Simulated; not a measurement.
# CH5BBrN: the cost of one run

Program: an electronic-structure code, Gaussian basis. Level of theory: PBE0-D4, def2-SVP first, then def2-TZVP. These are calculated values, not measurements.

114 further runs of the same task are left out: 114 set aside as unsound or not needed. Runs told in other sessions of the task aren't counted.

## Step 1: The starting structure

The guess: 9 atoms, charge 0, spin multiplicity 1.

Atoms are counted from 1 here; the program's logs count them from 0.

Bond lengths: B1–N3 1.291 Å, B1–H6 1.142 Å, Br2–H5 1.781 Å, N3–C4 1.426 Å, N3–H5 1.261 Å, C4–H7 1.091 Å, C4–H8 1.092 Å, C4–H9 1.092 Å. Angles: N3–B1–H6 172.5°, B1–N3–C4 149.6°, B1–N3–H5 92.5°, C4–N3–H5 117.9°, N3–C4–H7 111.5°, N3–C4–H8 109.3°, N3–C4–H9 109.2°, H7–C4–H8 109.1°, H7–C4–H9 109.2°, H8–C4–H9 108.5°, Br2–H5–N3 143.5°.

As a file:

| atom | x (Å) | y (Å) | z (Å) |
| --- | --- | --- | --- |
| B1 | -1.05540 | -0.70360 | 0.67630 |
| Br2 | -0.08880 | -2.75790 | -0.89330 |
| N3 | -0.11820 | -0.03630 | 0.09000 |
| C4 | 0.58780 | 1.18900 | -0.09610 |
| H5 | 0.24940 | -1.03690 | -0.58440 |
| H6 | -1.91570 | -1.16620 | 1.26790 |
| H7 | 0.18650 | 1.98200 | 0.53610 |
| H8 | 1.64170 | 1.03750 | 0.14550 |
| H9 | 0.51270 | 1.49230 | -1.14200 |

Distances that are to change: Br2–H5 1.78 Å, B1–Br2 2.76 Å, N3–H5 1.26 Å.

## Step 2: Relaxing the guess with the reacting distances held

The input, hold/in.yaml:

```yaml
crystal:
  periodic: [false, false, false]
  atoms:
    - {symbol: B, position_ang: [-1.055400, -0.703600, 0.676300]}
    - {symbol: Br, position_ang: [-0.088800, -2.757900, -0.893300]}
    - {symbol: N, position_ang: [-0.118200, -0.036300, 0.090000]}
    - {symbol: C, position_ang: [0.587800, 1.189000, -0.096100]}
    - {symbol: H, position_ang: [0.249400, -1.036900, -0.584400]}
    - {symbol: H, position_ang: [-1.915700, -1.166200, 1.267900]}
    - {symbol: H, position_ang: [0.186500, 1.982000, 0.536100]}
    - {symbol: H, position_ang: [1.641700, 1.037500, 0.145500]}
    - {symbol: H, position_ang: [0.512700, 1.492300, -1.142000]}
basis:
  gaussian: {orbitals: def2-SVP}
hamiltonian: {xc: pbe0, dispersion: d4}
relax: {f_tol: 0.04, max_steps: 150, escape_saddle: false, constraints: [{distance: [1, 4]}, {distance: [0, 1]}, {distance: [2, 4]}]}
```

Command:

```console
$ dft run in.yaml --threads 4 --pin off --events-out ev --progress --plain --max-ram 9574MiB
```

**Question.** How long does this run take on 4 threads of Arm Neoverse V1, shared host?

About 12 s.
